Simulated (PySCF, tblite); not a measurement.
# C5H11BGeS: geometry, infrared bands and NMR shifts

Aim: predict the infrared bands and NMR shifts of C5H11BGeS (`C#CB([CH2][GeH2][CH3])SC`).

Programs: tblite 0.8.0 and PySCF 2.14.0, with density-fitted response routines of our own. Each step states its level of theory. These are calculated values for one molecule in the gas phase, unless marked as measured. Atoms are numbered from 0 throughout.

**1. The starting structure**

19 atoms, charge 0, multiplicity 1; geometry from: force field or distance geometry start.

Bonds of the start (Å): C0–C1 1.19, C1–B2 1.55, B2–C3 1.59, C3–Ge4 1.96, Ge4–C5 1.95, B2–S6 1.88, S6–C7 1.83, C0–H8 1.06, C3–H9 1.10, C3–H10 1.11, Ge4–H11 1.54, Ge4–H12 1.55, C5–H13 1.11, C5–H14 1.11, C5–H15 1.12, C7–H16 1.11, C7–H17 1.12, C7–H18 1.10.

**2. Geometry optimisation with GFN2-xTB**

The job: settings as JSON, then the geometry in Å.

```
{"job": {"kind": "relax", "xc": "GFN2-xTB", "basis": "xTB"}, "charge": 0, "multiplicity": 1}
C     -0.390900     2.768600    -0.816000
C      0.152600     1.707800    -0.854700
B      0.877100     0.338900    -0.879700
C      0.039000    -0.988000    -1.127800
Ge    -1.079800    -1.395900     0.433400
C     -2.524500    -0.097600     0.579100
S      2.753000     0.285000    -0.795100
C      2.797200     0.073700     1.019800
H     -0.884500     3.705800    -0.787100
H     -0.600800    -0.889400    -2.017400
H      0.738300    -1.843000    -1.274200
H     -0.228600    -1.384200     1.720600
H     -1.702100    -2.801300     0.248800
H     -2.099000     0.888300     0.868100
H     -3.047100     0.000000    -0.389800
H     -3.237900    -0.433000     1.371300
H      2.287400     0.925300     1.519600
H      2.293900    -0.888300     1.299400
H      3.847000     0.036300     1.357200
```

Run with:

```bash
> OMP_NUM_THREADS=1 python probes_run.py task.json out
```

This one command runs all jobs of the session in turn.

Output:

```text
step      E/eV     max force
  0    -615.45212    2.634
  1    -615.47248    5.060
  2    -615.60795    0.457
  3    -615.62534    0.325
  4    -615.64090    0.431
  5    -615.64785    0.215
  6    -615.65341    0.197
  7    -615.65806    0.170
  8    -615.66205    0.165
  9    -615.66504    0.132
 10    -615.66685    0.099
 11    -615.66785    0.075
 12    -615.66852    0.060
 13    -615.66924    0.071
 14    -615.67012    0.088
 15    -615.67091    0.083
 16    -615.67146    0.062
 17    -615.67188    0.051
 18    -615.67237    0.064
 19    -615.67299    0.081
 20    -615.67364    0.082
 21    -615.67418    0.066
 22    -615.67461    0.055
 23    -615.67502    0.057
 24    -615.67551    0.063
 25    -615.67616    0.068
 26    -615.67707    0.087
 27    -615.67835    0.108
 28    -615.68003    0.142
 29    -615.68209    0.148
 30    -615.68440    0.127
 31    -615.68712    0.142
 32    -615.69142    0.175
 33    -615.69779    0.204
 34    -615.70417    0.336
 35    -615.69979    0.450
 36    -615.71520    0.175
 37    -615.72033    0.165
 38    -615.73921    0.278
 39    -615.74804    0.311
 40    -615.76141    0.298
 41    -615.77210    0.224
 42    -615.78516    0.229
 43    -615.79788    0.327
 44    -615.80148    0.429
 45    -615.82643    0.314
 46    -615.84025    0.264
 47    -615.86637    0.272
 48    -615.87408    0.224
 49    -615.88929    0.325
 50    -615.90395    0.570
 51    -615.92208    0.441
 52    -615.94282    0.467
 53    -615.96249    0.495
 54    -615.97954    0.785
 55    -615.99698    0.738
 56    -616.02125    0.649
 57    -616.06127    0.288
 58    -616.07734    0.497
 59    -616.08869    1.485
 60    -616.10720    0.474
 61    -616.12121    0.271
 62    -616.13335    0.304
 63    -616.14530    0.292
 64    -616.15101    0.142
 65    -616.15524    0.123
 66    -616.15753    0.137
 67    -616.15957    0.091
 68    -616.16133    0.105
 69    -616.16314    0.168
 70    -616.16495    0.128
 71    -616.16647    0.093
 72    -616.16724    0.069
 73    -616.16842    0.095
 74    -616.16949    0.085
 75    -616.17042    0.060
 76    -616.17104    0.074
 77    -616.17153    0.072
 78    -616.17202    0.054
 79    -616.17248    0.056
 80    -616.17280    0.043
 81    -616.17301    0.038
 82    -616.17319    0.036
 83    -616.17342    0.045
 84    -616.17375    0.061
 85    -616.17410    0.047
 86    -616.17439    0.040
 87    -616.17459    0.060
 88    -616.17479    0.088
 89    -616.17510    0.096
 90    -616.17556    0.108
 91    -616.17611    0.081
 92    -616.17665    0.063
 93    -616.17718    0.066
 94    -616.17785    0.075
 95    -616.17875    0.062
 96    -616.17985    0.084
 97    -616.18067    0.069
 98    -616.18139    0.070
 99    -616.18198    0.062
100    -616.18309    0.070
101    -616.18385    0.071
102    -616.18478    0.098
103    -616.18555    0.101
104    -616.18648    0.064
105    -616.18672    0.118
106    -616.18790    0.081
107    -616.18840    0.074
108    -616.18942    0.072
109    -616.18987    0.071
110    -616.19069    0.103
111    -616.19119    0.072
112    -616.19171    0.075
113    -616.19255    0.075
114    -616.19395    0.093
115    -616.19553    0.120
116    -616.19688    0.133
117    -616.19806    0.085
118    -616.19935    0.096
119    -616.20029    0.092
120    -616.20169    0.092
121    -616.20278    0.087
122    -616.20391    0.139
123    -616.20512    0.078
124    -616.20637    0.065
125    -616.20771    0.098
126    -616.20848    0.091
127    -616.20955    0.086
128    -616.21051    0.077
129    -616.21138    0.086
130    -616.21207    0.083
131    -616.21276    0.069
132    -616.21391    0.067
133    -616.21500    0.102
134    -616.21601    0.068
135    -616.21653    0.073
136    -616.21697    0.046
137    -616.21734    0.057
138    -616.21776    0.041
139    -616.21797    0.030
140    -616.21811    0.032
141    -616.21824    0.045
142    -616.21843    0.053
143    -616.21862    0.040
144    -616.21878    0.028
145    -616.21888    0.024
146    -616.21899    0.031
147    -616.21915    0.036
148    -616.21937    0.041
149    -616.21957    0.033
150    -616.21973    0.028
151    -616.21986    0.028
152    -616.22004    0.033
153    -616.22026    0.038
154    -616.22048    0.035
155    -616.22065    0.032
156    -616.22080    0.025
157    -616.22092    0.031
158    -616.22102    0.024
159    -616.22108    0.018
160    -616.22112    0.016
161    -616.22117    0.017
162    -616.22121    0.015
163    -616.22124    0.011
164    -616.22127    0.010
165    -616.22129    0.008
```

Along the way: (not every step is listed)

| step | energy from step 0 (eV) | largest force (eV/Å) |
| --- | --- | --- |
| 0 | 0.0000 | 2.6344 |
| 1 | -0.0204 | 5.0604 |
| 2 | -0.1558 | 0.4572 |
| 3 | -0.1732 | 0.3248 |
| 4 | -0.1888 | 0.4311 |
| 5 | -0.1957 | 0.2151 |
| 6 | -0.2013 | 0.1972 |
| 7 | -0.2059 | 0.1705 |
| 8 | -0.2099 | 0.1651 |
| 23 | -0.2229 | 0.0569 |
| 38 | -0.2871 | 0.2785 |
| 53 | -0.5104 | 0.4946 |
| 68 | -0.7092 | 0.1054 |
| 83 | -0.7213 | 0.0450 |
| 98 | -0.7293 | 0.0703 |
| 113 | -0.7404 | 0.0752 |
| 128 | -0.7584 | 0.0770 |
| 143 | -0.7665 | 0.0399 |
| 158 | -0.7689 | 0.0236 |
| 160 | -0.7690 | 0.0158 |
| 161 | -0.7690 | 0.0167 |
| 162 | -0.7691 | 0.0146 |
| 163 | -0.7691 | 0.0114 |
| 164 | -0.7691 | 0.0103 |
| 165 | -0.7692 | 0.0078 |

Close pairs (by a distance rule), those that changed most:

| bond | before (Å) | after (Å) | change (Å) |
| --- | --- | --- | --- |
| B2–S6 | 1.879 | 1.783 | -0.096 |
| C1–B2 | 1.549 | 1.509 | -0.040 |
| C7–H17 | 1.121 | 1.086 | -0.035 |
| Ge4–H12 | 1.548 | 1.514 | -0.034 |
| C5–H15 | 1.118 | 1.086 | -0.031 |
| C3–Ge4 | 1.964 | 1.994 | +0.030 |
| Ge4–H11 | 1.543 | 1.513 | -0.030 |
| C5–H13 | 1.112 | 1.087 | -0.025 |

The final coordinates are the input of the step that follows.

**3. Vibrational analysis with GFN2-xTB**

The job: settings as JSON, then the geometry in Å.

```
{"job": {"kind": "ir", "xc": "GFN2-xTB", "basis": "xTB"}, "charge": 0, "multiplicity": 1}
C     -0.666232     2.833594    -1.587657
C     -0.031106     1.916338    -1.132718
B      0.746529     0.746550    -0.582191
C      0.236305    -0.713434    -0.833860
Ge    -1.026570    -1.258042     0.609921
C     -2.525376     0.002751     0.762622
S      2.176422     1.146442     0.405046
C      2.864253    -0.473757     0.890393
H     -1.215629     3.639200    -1.981681
H     -0.338061    -0.771738    -1.761086
H      1.027895    -1.461179    -0.893093
H     -0.318513    -1.376229     1.942224
H     -1.521519    -2.655423     0.304567
H     -2.159303     0.984073     1.053846
H     -3.030302     0.106307    -0.194374
H     -3.251085    -0.327914     1.500127
H      2.097325    -1.072388     1.373886
H      3.253014    -0.982478     0.013171
H      3.672151    -0.273422     1.586645
```

Output:

```text
mode    cm-1     km/mol
  1      29.6      0.78
  2      55.2      0.16
  3      70.8      1.75
  4      99.8      1.61
  5     109.8      0.76
  6     121.0      0.07
  7     146.7      0.64
  8     161.6      0.09
  9     230.4      0.31
 10     237.2      1.97
 11     299.9      0.82
 12     388.7     31.23
 13     400.9      5.81
 14     451.0      7.12
 15     536.8      9.12
 16     586.2     19.08
 17     607.1      7.25
 18     614.5     49.92
 19     636.8    155.82
 20     671.0      9.66
 21     688.8     43.20
 22     724.0      3.97
 23     753.6    104.91
 24     806.9    277.78
 25     825.6     81.37
 26     852.8    161.13
 27     933.6     18.56
 28     936.1    113.18
 29     956.6     10.15
 30    1059.1    178.36
 31    1088.3     44.02
 32    1145.3     87.15
 33    1314.1      3.08
 34    1330.9      6.65
 35    1437.1      1.78
 36    1454.8      1.52
 37    1456.1      0.31
 38    1457.8      2.83
 39    1459.9      3.56
 40    1885.3    304.88
 41    1948.7    597.58
 42    2200.0     24.38
 43    2946.5     36.58
 44    2965.0     23.68
 45    3015.4     29.62
 46    3017.6     13.44
 47    3020.6      5.82
 48    3023.9     22.87
 49    3031.8      8.64
 50    3057.7      4.19
 51    3363.3      0.69
```

The strongest bands and the atoms that carry them (share of the mass-weighted mode):

| cm⁻¹ | km/mol | atoms |
| --- | --- | --- |
| 637 | 155.8 | H12 51 % |
| 754 | 104.9 | C3 26 %, H10 24 %, H9 20 %, H11 12 % |
| 807 | 277.8 | H15 37 %, C5 15 %, H13 13 %, H11 11 % |
| 853 | 161.1 | H11 48 %, H12 45 % |
| 936 | 113.2 | H10 30 %, B2 29 %, H9 16 % |
| 1059 | 178.4 | B2 39 %, H10 27 %, C3 19 %, H9 11 % |
| 1885 | 304.9 | H12 51 %, H11 48 % |
| 1949 | 597.6 | H11 50 %, H12 48 % |

**4. Shielding tensors: PBE0/pcSseg-1**

Same as in step 3 but for these lines:

```diff
@@ -1,2 +1,2 @@
-{"job": {"kind": "ir", "xc": "GFN2-xTB", "basis": "xTB"}, "charge": 0, "multiplicity": 1}
+{"job": {"kind": "nmr", "xc": "PBE0", "basis": "pcSseg-1"}, "charge": 0, "multiplicity": 1}
 C     -0.666232     2.833594    -1.587657
```

Method: GIAO PBE0/pcSseg-1 NMR shielding, non-relativistic, gas phase.

Output:

```text
coarse grid: 72008 points
cycle   1  E = -2696.1296423314  dE = -8.649e-03  |g| = 9.743e-01  |ddm| = 4.034e+00
cycle   2  E = -2696.0802517269  dE =  4.939e-02  |g| = 1.039e+00  |ddm| = 1.339e+00
cycle   3  E = -2696.2232834821  dE = -1.430e-01  |g| = 2.233e-01  |ddm| = 8.156e-01
cycle   4  E = -2696.2333087985  dE = -1.003e-02  |g| = 1.074e-01  |ddm| = 2.186e-01
cycle   5  E = -2696.2360076366  dE = -2.699e-03  |g| = 1.533e-02  |ddm| = 8.038e-02
cycle   6  E = -2696.2360673490  dE = -5.971e-05  |g| = 3.542e-03  |ddm| = 1.922e-02
cycle   7  E = -2696.2360701865  dE = -2.838e-06  |g| = 1.284e-03  |ddm| = 5.279e-03
final grid: 151128 points
cycle   8  E = -2696.2360606717  dE =  3.098e-07  |g| = 1.731e-03  |ddm| = 4.379e-03
cycle   9  E = -2696.2360596502  dE =  1.021e-06  |g| = 2.561e-03  |ddm| = 5.180e-03
cycle  10  E = -2696.2360614977  dE = -1.847e-06  |g| = 3.828e-04  |ddm| = 3.082e-03
cycle  11  E = -2696.2360615335  dE = -3.579e-08  |g| = 6.080e-05  |ddm| = 2.702e-04
cycle  12  E = -2696.2360615344  dE = -9.782e-10  |g| = 9.164e-06  |ddm| = 6.662e-05
converged SCF energy = -2696.2360615344

GIAO shielding tensors (ppm)
atom      isotropic    diamagn.    paramagn.     s11        s22        s33       span
  0 C       68.250     262.293    -194.043     12.715     21.310    170.726    158.011
  1 C       91.701     257.046    -165.345    -16.218     -8.421    299.743    315.961
  2 B       43.988     192.376    -148.388    -28.112     39.530    120.545    148.657
  3 C      170.093     257.114     -87.021    143.168    177.278    189.834     46.665
  4 Ge    1474.428    2756.140   -1281.712   1398.548   1447.530   1577.206    178.658
  5 C      192.110     251.157     -59.048    188.008    191.126    197.195      9.186
  6 S      422.397    1057.842    -635.444    154.077    539.895    573.219    419.143
  7 C      169.096     252.389     -83.293    161.187    161.908    184.193     23.006
  8 H       28.097      33.817      -5.720     24.543     25.153     34.596     10.053
  9 H       30.302      32.345      -2.042     26.572     27.451     36.884     10.313
 10 H       30.388      33.340      -2.952     25.660     29.097     36.408     10.748
 11 H       27.758      30.509      -2.751     20.617     24.242     38.415     17.799
 12 H       27.482      29.533      -2.051     20.762     22.096     39.588     18.826
 13 H       31.090      32.016      -0.926     25.462     29.890     37.918     12.457
 14 H       31.263      30.705       0.558     26.455     28.535     38.800     12.344
 15 H       31.459      28.440       3.019     25.765     27.693     40.918     15.153
 16 H       29.220      32.524      -3.304     22.910     30.150     34.600     11.689
 17 H       29.438      30.205      -0.767     25.146     26.929     36.241     11.095
 18 H       29.562      28.550       1.011     24.130     26.811     37.744     13.615
```

Run time: 47 s. Hardware: 1 thread of Arm Neoverse V1, shared host; peak memory 1 GiB.

The references, computed at this level on geometries of the same kind, shield at (ppm): 1H TMS 31.72, 13C TMS 186.9, 11B BF3·OEt2 100.1, 33S CS2 504, 73Ge GeMe4 1331. Their shielding less the atom's gives the shift. The references are single molecules in the gas phase. Atoms listed in one row are averaged.

| atoms | environment | σ (ppm) | δ (ppm) |
| --- | --- | --- | --- |
| C0 | terminal alkyne carbon | 68.3 | 118.7 |
| C1 | alkyne carbon | 91.7 | 95.2 |
| C7 | methyl carbon bonded to S | 169.1 | 17.8 |
| C3 | sp3 CH2 bonded to B and Ge | 170.1 | 16.8 |
| C5 | methyl carbon bonded to Ge | 192.1 | -5.2 |
| H11, H12 | hydrogen on a germanium bonded to 2 C | 27.62 | 4.10 |
| H8 | hydrogen on a terminal alkyne carbon | 28.10 | 3.62 |
| H16, H17, H18 | hydrogen on a methyl carbon bonded to S | 29.41 | 2.31 |
| H9, H10 | hydrogen on an sp3 CH2 bonded to B and Ge | 30.35 | 1.37 |
| H13, H14, H15 | hydrogen on a methyl carbon bonded to Ge | 31.27 | 0.45 |
| B2 | boron bonded to 2 C, S | 44.0 | 56.1 |
| Ge4 | germanium bonded to 2 C, 2 H | 1474 | -143 |
| S6 | sulfur bonded to C, B | 422 | 81 |

Charges from the same density, by scheme (e):

| atoms | Mulliken | IAO | Hirshfeld | ESP fit |
| --- | --- | --- | --- | --- |
| C0 | -0.28 | -0.19 | -0.08 | -0.30 |
| C1 | -0.04 | -0.12 | -0.12 | -0.17 |
| B2 | 0.49 | 0.03 | 0.11 | 0.37 |
| C3 | -0.67 | -0.62 | -0.22 | -0.52 |
| Ge4 | 0.33 | 0.66 | 0.35 | 0.54 |
| C5 | -0.54 | -0.68 | -0.20 | -0.59 |
| S6 | -0.15 | 0.14 | 0.00 | -0.23 |
| C7 | -0.40 | -0.50 | -0.11 | -0.20 |

Mayer bond orders: C0–C1 2.52, C1–B2 1.00, B2–C3 1.00, C3–Ge4 0.92, Ge4–C5 1.02, B2–S6 1.23, S6–C7 1.00.

**5. Results**

```
                                                              quantity                              value
                             strongest single infrared mode (GFN2-xTB)              1949 cm⁻¹, 598 km/mol
                                          zero-point energy (GFN2-xTB)                      86.6 kcal/mol
                                13C shifts against TMS (PBE0/pcSseg-1)  118.7, 95.2, 17.8, 16.8, -5.2 ppm
1H shifts against TMS (PBE0/pcSseg-1, means over atoms taken as alike)   4.10, 3.62, 2.31, 1.37, 0.45 ppm
                           11B shifts against BF3·OEt2 (PBE0/pcSseg-1)                           56.1 ppm
                             73Ge shifts against GeMe4 (PBE0/pcSseg-1)                           -143 ppm
                                33S shifts against CS2 (PBE0/pcSseg-1)                             81 ppm
```

**Reading.** Over 165 steps the energy fell by 0.769 eV; of the close pairs, B2–S6 changed most, 1.879 to 1.783 Å. All 51 modes are real, so the xTB geometry is a minimum. The strongest single mode, at 1949 cm⁻¹, moves mainly H11 and H12. GFN2-xTB is a fitted tight-binding method: band positions and strengths are rough. Its intensities can rank the bands wrongly. At PBE0/pcSseg-1: The widest tensor belongs to S6: span 419 ppm, with a paramagnetic part of -635 ppm. Spin-orbit coupling is left out, which matters for shieldings and couplings at and beside the heavy atoms.
